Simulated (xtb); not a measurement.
# C2H3CuIN (Cu(NCMe)I) at GFN0-xTB

What is the energy change on altering one bond length of C2H3CuIN (Cu(NCMe)I) at GFN0-xTB? 

The calculation is run with xtb 6.7.1.

17 further runs of the same task are left out: 17 set aside as unsound or not needed.

**1. The structure to begin with**

C2H3CuIN: 8 atoms, total charge 0, spin state singlet. As SMILES, `CC#[N]->[Cu][I]`. The shape comes from GFN2-xTB, which is rough for such elements, and wasn't checked as a minimum.

Bond lengths: Cu1–N2 1.770 Å, N2–C3 1.154 Å, C3–C4 1.423 Å, Cu1–I8 2.426 Å, C4–H5 1.091 Å, C4–H6 1.091 Å, C4–H7 1.091 Å. Angles: Cu1–N2–C3 179.5°, N2–Cu1–I8 179.9°, N2–C3–C4 179.9°, C3–C4–H5 109.7°, C3–C4–H6 109.7°, C3–C4–H7 109.7°, H5–C4–H6 109.2°, H5–C4–H7 109.2°, H6–C4–H7 109.2°.

**2. Energy and forces at GFN0-xTB**

Input file in.coord:

```
$coord angs
    -0.0085700     0.0113500    -2.5951100  Cu
    -0.0112400     0.0066500    -0.8249800  N
    -0.0030700     0.0002500     0.3289100  C
     0.0047900    -0.0073800     1.7522800  C
     0.2664000     0.9841300     2.1237900  H
     0.7373800    -0.7308800     2.1120300  H
    -0.9834100    -0.2813300     2.1237400  H
    -0.0022800     0.0172100    -5.0206500  I
$end
```

On the command line:

```
$ xtb in.coord --grad --gfn0 -c 0 -P 1 > out.txt
```

What it wrote, cut to the lines that bear on the results:

```text
* xtb version 6.7.1
[...]
[WARNING] Please study the warnings concerning your input carefully
-1- prog_main_parseArguments: The use of '--gfn0' is discouraged, please use '--gfn 0' next time
########################################################################
[...]
          :  # basis functions                  38          :
[...]
          :  # electrons                        34          :
[...]
 Zeroth order Hamiltonian       ...        0 min,  0.000 sec ( 12.671%)
[...]
         ::                     SUMMARY                     ::
         :::::::::::::::::::::::::::::::::::::::::::::::::::::
         :: total energy             -16.963396793678 Eh    ::
         :: gradient norm              0.027892178998 Eh/a0 ::
         :: HOMO-LUMO gap              4.183264325921 eV    ::
         ::.................................................::
         :: H0 energy                -17.043092074842 Eh    ::
         :: repulsion energy           0.189202851222 Eh    ::
         :: electrostat energy        -0.098608724195 Eh    ::
         :: -> Gsolv                   0.000000000000 Eh    ::
         ::    -> Gsasa                0.000000000000 Eh    ::
         ::    -> Gshift               0.000000000000 Eh    ::
         :: dispersion energy         -0.001971426096 Eh    ::
         :: short-range corr.         -0.008927419767 Eh    ::
         :: add. restraining           0.000000000000 Eh    ::
         :: total charge              -0.000000000000 e     ::
         :::::::::::::::::::::::::::::::::::::::::::::::::::::
[...]
        17        2.0000           -0.3961000             -10.7784 (HOMO)
        18                         -0.2423678              -6.5952 (LUMO)
[...]
     #   Z          covCN         q      C6AA      α(0)
     1  29 Cu       1.685     0.421   163.095    28.494
     2   7 N        1.727    -0.736    42.588     9.689
     3   6 C        1.894     0.413    22.680     7.683
     4   6 C        3.753    -0.429    33.612     8.366
     5   1 H        0.924     0.162     1.315     1.793
     6   1 H        0.924     0.162     1.315     1.793
     7   1 H        0.924     0.162     1.314     1.793
     8  53 I        0.864    -0.154   381.706    33.748
[...]
     #   Z sym  total        # sym  WBO       # sym  WBO       # sym  WBO
 ---------------------------------------------------------------------------
     1  29 Cu   1.626 --     8 I    0.816     2 N    0.663     3 C    0.121
     2   7 N    3.392 --     3 C    2.609     1 Cu   0.663
     3   6 C    3.822 --     2 N    2.609     4 C    1.063     1 Cu   0.121
     4   6 C    3.970 --     3 C    1.063     6 H    0.951     5 H    0.951
                             7 H    0.951
     5   1 H    0.985 --     4 C    0.951
     6   1 H    0.985 --     4 C    0.951
     7   1 H    0.984 --     4 C    0.951
     8  53 I    0.828 --     1 Cu   0.816
 ---------------------------------------------------------------------------
[...]
          | TOTAL ENERGY              -16.963396793678 Eh   |
          | GRADIENT NORM               0.027892178998 Eh/α |
          | HOMO-LUMO GAP               4.183264325921 eV   |
           -------------------------------------------------
[...]
```

Standard error:

```text
normal termination of xtb
```

Run time: 0.048 s. Hardware: 1 thread of AMD EPYC 7R13 (Zen 3), shared host.

**3. The distorted shape, same level**

Input file input.xyz:

```xyz
8
start
Cu    -0.009749     0.012494    -2.808592
N     -0.012419     0.007794    -1.038462
C     -0.004249     0.001394     0.115428
C      0.004790    -0.007380     1.752280
H      0.266400     0.984130     2.123790
H      0.737380    -0.730880     2.112030
H     -0.983410    -0.281330     2.123740
I     -0.003459     0.018354    -5.234132
```

On the command line:

```
$ xtb --grad --gfn 0 --json --parallel 1 -- input.xyz | tee xtb.out
```

What it wrote, cut to the lines that bear on the results:

```text
* xtb version 6.7.1
[...]
          :  # basis functions                  38          :
[...]
          :  # electrons                        34          :
[...]
 Zeroth order Hamiltonian       ...        0 min,  0.000 sec ( 16.428%)
[...]
         ::                     SUMMARY                     ::
         :::::::::::::::::::::::::::::::::::::::::::::::::::::
         :: total energy             -16.946351444324 Eh    ::
         :: gradient norm              0.078419315272 Eh/a0 ::
         :: HOMO-LUMO gap              4.049976244767 eV    ::
         ::.................................................::
         :: H0 energy                -17.005936148357 Eh    ::
         :: repulsion energy           0.169565392502 Eh    ::
         :: electrostat energy        -0.099063070971 Eh    ::
         :: -> Gsolv                   0.000000000000 Eh    ::
         ::    -> Gsasa                0.000000000000 Eh    ::
         ::    -> Gshift               0.000000000000 Eh    ::
         :: dispersion energy         -0.001931125164 Eh    ::
         :: short-range corr.         -0.008986492333 Eh    ::
         :: add. restraining           0.000000000000 Eh    ::
         :: total charge               0.000000000000 e     ::
         :::::::::::::::::::::::::::::::::::::::::::::::::::::
[...]
        17        2.0000           -0.3962831             -10.7834 (HOMO)
        18                         -0.2474493              -6.7334 (LUMO)
[...]
     #   Z          covCN         q      C6AA      α(0)
     1  29 Cu       1.685     0.421   163.091    28.494
     2   7 N        1.727    -0.738    42.655     9.696
     3   6 C        1.869     0.407    22.795     7.703
     4   6 C        3.728    -0.436    33.876     8.408
     5   1 H        0.924     0.167     1.285     1.773
     6   1 H        0.924     0.167     1.285     1.773
     7   1 H        0.924     0.167     1.285     1.772
     8  53 I        0.864    -0.154   381.724    33.749
[...]
          | TOTAL ENERGY              -16.946351444324 Eh   |
          | GRADIENT NORM               0.078419315272 Eh/α |
          | HOMO-LUMO GAP               4.049976244767 eV   |
           -------------------------------------------------
[...]
```

Standard error:

```text
normal termination of xtb
```

It took 0.056 s on 1 thread of AMD EPYC 7R13 (Zen 3), shared host.

**4. Results**

At GFN0-xTB:

| quantity | value |
| --- | --- |
| first shape: total energy | -16.96340 Eh |
| first shape: dipole moment | 15.73 D |
| first shape: HOMO energy | -10.78 eV |
| first shape: LUMO energy | -6.60 eV |
| first shape: HOMO–LUMO gap | 4.18 eV |
| first shape: dispersion energy | -5.18 kJ/mol |
| first shape: largest force on an atom | 1.069 eV/Å |
| first shape: mean polarisability (D4 model) | 93.4 bohr³ |
| distorted shape: total energy | -16.94635 Eh |
| distorted shape: dipole moment | 14.94 D |
| distorted shape: HOMO energy | -10.78 eV |
| distorted shape: LUMO energy | -6.73 eV |
| distorted shape: HOMO–LUMO gap | 4.05 eV |
| distorted shape: dispersion energy | -5.07 kJ/mol |
| distorted shape: largest force on an atom | 2.596 eV/Å |
| distorted shape: mean polarisability (D4 model) | 93.4 bohr³ |
| energy change with the C3–C4 bond stretched from 1.423 to 1.637 Å | 0.464 eV |

With the C3–C4 bond stretched from 1.423 to 1.637 Å the energy rises by 0.46 eV (44.8 kJ/mol). The first shape isn't relaxed at this level, so the change isn't measured from a minimum. The largest force (first shape) is 1.07 eV/Å: the shape isn't a stationary point for this species at this level.
